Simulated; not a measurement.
# BiTeBr (2H monolayer (Janus) type, one sheet): Wannier functions and tight-binding models, part 3 of 3

Where do the localised orbitals of BiTeBr (2H monolayer (Janus) type, one sheet) sit, how far are they spread, and how do the settings change that? The runs, in order: PBE, anion s p, 6×6×1; PBE, anion p, 6×6×1; PBE, all s p, disentangled, 6×6×1; r2SCAN, anion s p, 6×6×1; r2SCAN, all s p, disentangled, 6×6×1; r2SCAN, anion p, 6×6×1; PBE with spin-orbit coupling, anion s p, 6×6×1; PBE with spin-orbit coupling, anion p, 6×6×1 (level, trial orbitals, Wannier mesh).

Plane waves, PAW; one sheet in a cell with vacuum, so ε is a mean over the cell's height; no spin-orbit coupling unless a run is so named. Earlier steps stand in the parts before.

**7. r2SCAN, anion p, 6×6×1**

The input, input.yaml:

```yaml
crystal:
  lattice:
    - [4.2005375743, 0.0, 0.0]
    - [-2.1002687872, 3.6377722489, 0.0]
    - [0.0, 0.0, 31.0286717608]
  atoms:
    - { symbol: Bi, position: [0.3333333333, 0.6666666667, 0.2917932259] }
    - { symbol: Te, position: [0.6666666667, 0.3333333333, 0.3510240669] }
    - { symbol: Br, position: [0.6666666667, 0.3333333333, 0.2273456394] }
  periodic: [true, true, false]
kpoints:
  mp_grid: { grid: [6, 6, 1] }
  band_path:
    path:
      - [0, 0, 0]
      - [0.5, 0, 0]
      - [0.3333333333333, 0.3333333333333, 0]
      - [0, 0, 0]
    npoints: 10
hamiltonian:
  xc: r2scan
scf:
  occupations: { method: fixed }
  n_extra_bands: 6
output:
  forces: false
  stress: false
  eigenvalues: true
  wannier:
    kmesh: [6, 6, 1]
    projections: [{ species: Br, l: p, shell: 4 }]
    minimise: true
    write_hr: true
    conv_tol: 1.0e-08
    max_iter: 3000
```

Launch:

```bash
> dft run input.yaml --threads 4 --pin off --max-ram 5529MiB --backend cpu --events-out ev --progress --plain --runs-dir out
```

The program printed, cut to the lines that bear on the results:

```text
Warning: RAYON_NUM_THREADS=4 ignored (pool sized by the plan → 4); use --threads N
scf.n_extra_bands = 6 over 19 filled bands (N_el = 38.0): the run solves 25 bands
[...]
Pseudopotentials: kind: paw
Pseudopotential: Bi, paw, valence charge 15, recommended cutoff 500 eV (meta_gga), Bi.paw
Pseudopotential: Te, paw, valence charge 16, recommended cutoff 500 eV (meta_gga), Te.paw
Pseudopotential: Br, paw, valence charge 7, recommended cutoff 500 eV (meta_gga), Br.paw
[...]
SCF converged after 8 iterations
Free energy (F): -22199.957891 eV
[...]
E sigma→0 (E₀):  -22199.957891 eV
Fermi energy:    -6.555921 eV
[...]
--- Band table (eV; the first three rows and the last of 7) ---
[... band rows left out ...]
[...]
  ° read free of the cell's end (the report's vacuum.weakly_bound_levels)
Wannier search: line search 1 of at most 3000: gauge-dependent spread (as the search counts it) 0.3081619 Å², largest recent change 3.6e-2 Å² and fall left 2.9e-4 Å² against conv_tol 1.0e-8 Å², 0 stops escaped
```

Run time: 19 s. Hardware: 4 threads of Arm Neoverse V2, shared host; peak memory 1.5 GiB.

wannier.win names the bands that the functions span: combinations of 14-19 (counted from 1; 19 are filled). Combinations are drawn from entangled bands, so such a model needn't follow any one band.

The head of wannier.spreads.toml:

```toml
omega_i_ang2 = 11.440408357132398
omega_d_ang2 = 0.03354005136963072
omega_od_ang2 = 0.14539209857905497
omega_total_ang2 = 11.619340507081084
least_projectability = 0.7555794899613141
b_vectors_match_mmn = true
n_iter = 22
converged = true
rejected_fitted_steps = 1
```

The functions (centres in Å, on-site energies from the top of the filled bands):

```csv
n,x,y,z,spread (Å²),on-site (eV),nearest atoms,distance (Å)
1,2.333,1.347,7.424,3.873,-1.787,Br3,0.46
2,1.868,1.347,7.424,3.873,-1.787,Br3,0.46
3,2.100,0.944,7.424,3.873,-1.787,Br3,0.46
```

Along the path each interpolated band stays within 0.58, 0.62, 0.41 eV of the nearest computed level, from the lowest band up.

**8. PBE with spin-orbit coupling, anion s p, 6×6×1**

input.yaml, as its differences from that of step 7:

```diff
@@ -20,3 +20,3 @@
 hamiltonian:
-  xc: r2scan
+  xc: pbe
 scf:
@@ -24,2 +24,5 @@
   n_extra_bands: 6
+magnetization:
+  noncollinear: true
+  spin_orbit: true
 output:
@@ -30,3 +33,3 @@
     kmesh: [6, 6, 1]
-    projections: [{ species: Br, l: p, shell: 4 }]
+    projections: [{ species: Br, l: s, shell: 4 }, { species: Br, l: p, shell: 4 }]
     minimise: true
@@ -35 +38,5 @@
     max_iter: 3000
+  write_density: true
+  write_potential: true
+  elf: true
+  volumetric_format: npy
```

Launch:

```bash
> dft run input.yaml --threads 4 --pin off --max-ram 5529MiB --backend cpu --events-out ev --progress --plain --runs-dir out
```

The program printed, cut to the lines that bear on the results:

```text
Warning: RAYON_NUM_THREADS=4 ignored (pool sized by the plan → 4); use --threads N
scf.n_extra_bands = 6 over 38 filled bands (N_el = 38.0): the run solves 44 bands
[...]
Pseudopotentials: kind: paw_fr
Pseudopotential: Bi, paw_fr, valence charge 15, recommended cutoff 420 eV (normal), Bi.paw#standard-fr
Pseudopotential: Te, paw_fr, valence charge 16, recommended cutoff 420 eV (normal), Te.paw#standard-fr
Pseudopotential: Br, paw_fr, valence charge 7, recommended cutoff 420 eV (normal), Br.paw#standard-fr
Functional definition: PBE
[...]
WARN: The output density's exchange-correlation potential varies sharply where the density is thin. Do not read a vacuum level from v_tot or v_xc, or from such a field of the output density. On a cell that repeats whose density bears no net charge and no dipole along the vacuum's axis use [...]
Magnetization: |M| = 0.0000 μB,  M = (+0.0000, +0.0000, +0.0000) μB
Absolute magnetization: 0.0000 μB (∫|m|)
  site 0: m = (+0.0000, +0.0000, +0.0000) μB, |m| = 0.0000 μB  (R = 1.26 Å)
  site 1: m = (+0.0000, +0.0000, +0.0000) μB, |m| = 0.0000 μB  (R = 1.26 Å)
  site 2: m = (+0.0000, +0.0000, +0.0000) μB, |m| = 0.0000 μB  (R = 1.30 Å)
Free energy (F): -22205.583632 eV
[...]
E sigma→0 (E₀):  -22205.583632 eV
Fermi energy:    -5.883288 eV
[...]
--- Band table (eV; the first three rows and the last of 7) ---
[...]
Wannier search: line search 1 of at most 3000: gauge-dependent spread (as the search counts it) 2.9380116 Å², largest recent change 6.2e-1 Å² and fall left 1.7e-2 Å² against conv_tol 1.0e-8 Å², 0 stops escaped
```

Run time: 54 s. Hardware: 4 threads of Arm Neoverse V2, shared host; peak memory 1.9 GiB.

wannier.win names the bands that the functions span: 21-22, combinations of 27-38 (counted from 1; 38 are filled). Combinations are drawn from entangled bands, so such a model needn't follow any one band.

The head of wannier.spreads.toml:

```toml
omega_i_ang2 = 22.912934741979655
omega_d_ang2 = 0.061330583123447274
omega_od_ang2 = 1.3125711893481138
omega_total_ang2 = 24.286836514451217
least_projectability = 0.739526916066904
b_vectors_match_mmn = true
n_iter = 59
converged = true
rejected_fitted_steps = 2
```

The functions (centres in Å, on-site energies from the top of the filled bands):

```csv
n,x,y,z,spread (Å²),on-site (eV),nearest atoms,distance (Å)
1,2.100,1.213,6.851,3.134,-6.610,Br3,0.20
2,2.100,1.213,6.851,3.134,-6.610,Br3,0.20
3,2.590,1.495,7.537,3.003,-4.322,Br3,0.74
4,2.590,1.495,7.537,3.003,-4.322,Br3,0.74
5,1.611,1.495,7.537,3.003,-4.322,Br3,0.74
6,1.611,1.495,7.537,3.003,-4.322,Br3,0.74
7,2.100,0.647,7.537,3.003,-4.322,Br3,0.74
8,2.100,0.647,7.537,3.003,-4.322,Br3,0.74
```

Along the path each interpolated band stays within 0.00, 0.00, 0.47, 0.50, 0.46, 0.35, 0.24, 0.22 eV of the nearest computed level, from the lowest band up.

**9. PBE with spin-orbit coupling, anion p, 6×6×1**

input.yaml, as its differences from that of step 8:

```diff
@@ -33,3 +33,3 @@
     kmesh: [6, 6, 1]
-    projections: [{ species: Br, l: s, shell: 4 }, { species: Br, l: p, shell: 4 }]
+    projections: [{ species: Br, l: p, shell: 4 }]
     minimise: true
@@ -38,5 +38 @@
     max_iter: 3000
-  write_density: true
-  write_potential: true
-  elf: true
-  volumetric_format: npy
```

Launch:

```bash
> dft run input.yaml --threads 4 --pin off --max-ram 5529MiB --backend cpu --events-out ev --progress --plain --runs-dir out
```

The program printed, cut to the lines that bear on the results:

```text
Warning: RAYON_NUM_THREADS=4 ignored (pool sized by the plan → 4); use --threads N
scf.n_extra_bands = 6 over 38 filled bands (N_el = 38.0): the run solves 44 bands
[...]
Pseudopotentials: kind: paw_fr
Pseudopotential: Bi, paw_fr, valence charge 15, recommended cutoff 420 eV (normal), Bi.paw#standard-fr
Pseudopotential: Te, paw_fr, valence charge 16, recommended cutoff 420 eV (normal), Te.paw#standard-fr
[...]
  site 1: m = (+0.0000, +0.0000, +0.0000) μB, |m| = 0.0000 μB  (R = 1.26 Å)
  site 2: m = (+0.0000, +0.0000, +0.0000) μB, |m| = 0.0000 μB  (R = 1.30 Å)
Free energy (F): -22205.583632 eV
[...]
E sigma→0 (E₀):  -22205.583632 eV
Fermi energy:    -5.883288 eV
[...]
--- Band table (eV; the first three rows and the last of 7) ---
[...]
Wannier search: line search 1 of at most 3000: gauge-dependent spread (as the search counts it) 0.6155675 Å², largest recent change 5.6e-2 Å² and fall left 9.1e-4 Å² against conv_tol 1.0e-8 Å², 0 stops escaped
```

It took 50 s on 4 threads of Arm Neoverse V2, shared host; peak memory 1.9 GiB.

wannier.win names the bands that the functions span: combinations of 27-38 (counted from 1; 38 are filled). Combinations are drawn from entangled bands, so such a model needn't follow any one band.

The head of wannier.spreads.toml:

```toml
omega_i_ang2 = 23.30457080080012
omega_d_ang2 = 0.04612029778883823
omega_od_ang2 = 0.3335994607544133
omega_total_ang2 = 23.684290559343374
least_projectability = 0.7369145829027505
b_vectors_match_mmn = true
n_iter = 32
converged = true
rejected_fitted_steps = 1
```

The functions (centres in Å, on-site energies from the top of the filled bands):

```csv
n,x,y,z,spread (Å²),on-site (eV),nearest atoms,distance (Å)
1,1.884,1.337,7.423,3.947,-1.918,Br3,0.45
2,1.884,1.337,7.423,3.947,-1.918,Br3,0.45
3,2.316,1.337,7.423,3.947,-1.918,Br3,0.45
4,2.316,1.337,7.423,3.947,-1.918,Br3,0.45
5,2.100,0.963,7.423,3.947,-1.918,Br3,0.45
6,2.100,0.963,7.423,3.947,-1.918,Br3,0.45
```

Along the path each interpolated band stays within 0.47, 0.50, 0.47, 0.34, 0.24, 0.21 eV of the nearest computed level, from the lowest band up.

**10. All runs side by side**

```csv
run,functions,total spread (Å²),invariant part (Å²),mean spread (Å²),largest miss of a band (eV),time
"PBE, anion s p, 6×6×1",4,11.941,11.296,2.985,0.63,9.2 s
"PBE, anion p, 6×6×1",3,11.645,11.467,3.882,0.63,9.8 s
"PBE, all s p, disentangled, 6×6×1",12,22.041,18.042,1.837,0.96,62 s
"r2SCAN, anion s p, 6×6×1",4,11.910,11.264,2.978,0.63,20 s
"r2SCAN, all s p, disentangled, 6×6×1",12,21.503,17.623,1.792,0.75,1.7 min
"r2SCAN, anion p, 6×6×1",3,11.619,11.440,3.873,0.62,19 s
"PBE with spin-orbit coupling, anion s p, 6×6×1",8,24.287,22.913,3.036,0.50,54 s
"PBE with spin-orbit coupling, anion p, 6×6×1",6,23.684,23.305,3.947,0.50,50 s
```

**11. What came out**

This closing draws on all 3 parts.

| quantity | value |
| --- | --- |
| total spread, PBE, anion s p, 6×6×1 | 11.94 Å² over 4 functions |
| total spread, PBE, anion p, 6×6×1 | 11.65 Å² over 3 functions |
| total spread, PBE, all s p, disentangled, 6×6×1 | 22.04 Å² over 12 functions |
| total spread, r2SCAN, anion s p, 6×6×1 | 11.91 Å² over 4 functions |
| total spread, r2SCAN, all s p, disentangled, 6×6×1 | 21.50 Å² over 12 functions |
| total spread, r2SCAN, anion p, 6×6×1 | 11.62 Å² over 3 functions |
| total spread, PBE with spin-orbit coupling, anion s p, 6×6×1 | 24.29 Å² over 8 functions |
| total spread, PBE with spin-orbit coupling, anion p, 6×6×1 | 23.68 Å² over 6 functions |
| centres of the first set | 0.20 to 0.76 Å from the nearest atom |

In words: With PBE, anion s p, 6×6×1 the 4 functions move off the atoms, with a mean spread of 2.99 Å²; 95 % of the total is gauge invariant. On one set and mesh the functional gives 11.94 (PBE), 11.91 (r2SCAN) Å². The disentangled models miss some band by up to 1.0 eV, which may lie outside their frozen windows.
